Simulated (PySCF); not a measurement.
**AgCl (silver chloride): levels of theory compared**

Aim: a comparison of 6 runs (HF/STO-3G, B2PLYP/def2-TZVPP, M06-2X/def2-TZVPP, M06-L/def2-TZVPP, wB97X/def2-TZVPP, SCS-MP2/def2-TZVPP) of AgCl (silver chloride). Input form: a Python script.

The calculation is run with PySCF 2.14.0.

1 further run of the same task is left out (set aside as unsound or not needed).

### Step 1. The system as given

AgCl has 2 atoms, charge 0, and is taken as a singlet. As SMILES, `[Cl][Ag]`. Geometry: relaxed at PBE0-D4/def2-TZVP.

Bond lengths: Cl1–Ag2 2.286 Å.

### Step 2. The energy at HF/STO-3G (run 1)

The input, start.xyz:

```xyz
2
AgCl
Cl     0.987600    -0.377500     0.491000
Ag    -0.958100     0.317400    -0.487000
```

The input, calc.py:

```python
from pyscf import gto, scf

mol = gto.M(
    atom='start.xyz',
    spin=0,
    max_memory=1860,
    basis='sto-3g',
    verbose=3,
    charge=0,
)

myscf = scf.RHF(mol)
myscf.conv_tol = 1e-10
myscf.kernel()
if not myscf.converged:
    myscf = myscf.newton().run(myscf.mo_coeff, myscf.mo_occ)

e_tot = myscf.e_tot
print('E(%s) = %.9f' % ('HF', e_tot))
```

Command:

```sh
$ OMP_NUM_THREADS=1 python calc.py
```

What it wrote:

```text
converged SCF energy = -5601.15580314382
E(HF) = -5601.155803144
```

It took 0.89 s on 1 thread of Arm Neoverse V1, shared host; peak memory 0.12 GiB.

### Step 3. The energy at B2PLYP/def2-TZVPP (core potential) (run 2)

The input, run.py:

```python
# [Cl][Ag]
from pyscf import gto, dft, mp

system = gto.M(
    atom=[
    ('Cl', (0.987600, -0.377500, 0.491000)),
    ('Ag', (-0.958100, 0.317400, -0.487000)),
],
    basis='def2-tzvpp',
    verbose=3,
    spin=0,
    max_memory=1860,
    ecp={'Ag': 'def2-svp'},
)

mf = dft.RKS(system, xc='0.53*HF + 0.47*B88, 0.73*LYP')
mf.grids.level = 5
mf.conv_tol = 1e-10
mf.kernel()
if not mf.converged:
    mf = mf.newton().run(mf.mo_coeff, mf.mo_occ)

pt = mp.MP2(mf, frozen=5).run()
e_tot = mf.e_tot + 0.27 * pt.e_corr
print('PT2 part  %.8f' % (0.27 * pt.e_corr))
print('Final energy', e_tot)
```

Command:

```sh
$ OMP_NUM_THREADS=1 python run.py
```

What it wrote:

```text
converged SCF energy = -606.751892049665
E(RMP2) = -607.744621809057  E_corr = -0.992729759392018
E(SCS-RMP2) = -607.670757086341  E_corr = -0.918865036675538
PT2 part  -0.26803704
Final energy -607.019929084701
```

Wall time 17 s (1 thread of Arm Neoverse V1, shared host); peak memory 0.47 GiB.

Run 3 isn't shown in full; the table further down has it.

### Step 4. The energy at M06-L/def2-TZVPP (core potential) (run 4)

The input, input.py:

```python
from pyscf import gto, dft

mol = gto.M(
    atom=[
    ('Cl', (0.987600, -0.377500, 0.491000)),
    ('Ag', (-0.958100, 0.317400, -0.487000)),
],
    max_memory=1860,
    verbose=4,
    basis='def2-tzvpp',
    charge=0,
    ecp={'Ag': 'def2-svp'},
)

mf = dft.RKS(mol, xc='m06-l')
mf.grids.level = 5
mf.conv_tol = 1e-10
mf.kernel()
if not mf.converged:
    mf = mf.newton().run(mf.mo_coeff, mf.mo_occ)

etot = mf.e_tot
print('Final energy', etot)
```

Command:

```sh
$ OMP_NUM_THREADS=1 python input.py
```

What it wrote:

```text
PySCF version 2.14.0

[INPUT] num. atoms = 2
[INPUT] num. electrons = 36
[INPUT] charge = 0
[INPUT] spin (= nelec alpha-beta = 2S) = 0
[INPUT] symmetry False subgroup None
[INPUT] Mole.unit = angstrom
[INPUT] Symbol           X                Y                Z      unit          X                Y                Z       unit  Magmom
[INPUT]  1 Cl     0.987600000000  -0.377500000000   0.491000000000 AA    1.866293520620  -0.713371612023   0.927855527161 Bohr   0.0
[INPUT]  2 Ag    -0.958100000000   0.317400000000  -0.487000000000 AA   -1.810546599946   0.599799071937  -0.920296622663 Bohr   0.0

nuclear repulsion = 74.774855629279
number of shells = 30
number of NR pGTOs = 144
number of NR cGTOs = 98
basis = def2-tzvpp
ecp = {'Ag': 'def2-svp'}

[... 36 lines left out ...]
WARN: HOMO -0.383679565940498 == LUMO -0.383675889455526
[... 26 lines left out ...]
converged SCF energy = -607.334193297638
Final energy -607.3341932976377
```

Wall time 28 s (1 thread of Arm Neoverse V1, shared host); peak memory 0.52 GiB.

Run 5 isn't shown in full; the table further down has it.

### Step 5. A single-point energy at SCS-MP2/def2-TZVPP (core potential) (run 6)

The input, calc.py:

```python
# [Cl][Ag]
from pyscf import gto, scf, mp

mol = gto.M(
    atom='''
Cl     0.987600    -0.377500     0.491000
Ag    -0.958100     0.317400    -0.487000
''',
    verbose=3,
    max_memory=1860,
    ecp={'Ag': 'def2-svp'},
    charge=0,
    basis='def2-tzvpp',
)

mf = scf.RHF(mol)
mf.conv_tol = 1e-10
mf.kernel()
if not mf.converged:
    mf = mf.newton().run(mf.mo_coeff, mf.mo_occ)

pt = mp.MP2(mf, frozen=5).run()
energy = mf.e_tot + 1.2 * pt.e_corr_os + pt.e_corr_ss / 3
print(f'total energy: {energy:.8f} hartree')
```

Command:

```sh
$ OMP_NUM_THREADS=1 python calc.py
```

What it wrote:

```text
converged SCF energy = -605.672451727219
E(RMP2) = -606.522577602097  E_corr = -0.850125874878574
E(SCS-RMP2) = -606.460186904962  E_corr = -0.787735177742891
total energy: -606.46018690 hartree
```

It took 3.6 s on 1 thread of Arm Neoverse V1, shared host; peak memory 0.24 GiB.

### Step 6. The series

```tsv
run	level	core potential	frozen core orbitals	energy (Eh)	dipole moment (D) of the reference	HOMO energy (eV)	LUMO energy (eV)	wall time
1	HF/STO-3G	–	–	-5601.155803	5.32	-6.79	3.22	0.89 s
2	B2PLYP/def2-TZVPP (core potential)	def2-svp	5	-607.019929	6.12	-8.57	-2.20	17 s
3	M06-2X/def2-TZVPP (core potential)	def2-svp	–	-607.148569	6.04	-8.77	-2.47	21 s
4	M06-L/def2-TZVPP (core potential)	def2-svp	–	-607.334193	5.58	-6.40	-3.35	28 s
5	wB97X/def2-TZVPP (core potential)	def2-svp	–	-607.254795	5.99	-9.88	-1.17	21 s
6	SCS-MP2/def2-TZVPP (core potential)	def2-svp	5	-606.460187	7.01	-10.35	-0.46	3.6 s
```

### Step 7. Summary of results

| quantity | value |
| --- | --- |
| run 6: total energy | -606.46019 Eh |
| run 6: dipole moment (Hartree–Fock density) | 7.01 D |
| run 6: HOMO energy (Hartree–Fock orbitals) | -10.35 eV |
| run 6: LUMO energy (Hartree–Fock orbitals) | -0.46 eV |
| run 6: HOMO–LUMO gap (Hartree–Fock orbitals) | 9.89 eV |
| run 6: correlation energy (5 core orbitals frozen) | -787.7 mEh |

What this shows: Over runs 1, 2, 3, 4, 5 the dipole moment (its size) runs from 5.32 D (HF/STO-3G) to 6.12 D (B2PLYP/def2-TZVPP). The two ends differ in method and basis and core potential. A double hybrid's value is that of its SCF part. Over runs 1, 2, 3, 4, 5 the HOMO–LUMO gap runs from 3.06 eV (M06-L/def2-TZVPP) to 10.01 eV (HF/STO-3G). Totals of different functionals can't be ranked against each other. Some runs of one species differ in core potentials or relativity; totals across that change don't compare. In run 1 the basis is minimal, so the values are rough. In run 1 relativity is left out where basis or elements ask for it. All runs together took 92 s, the longest 28 s.
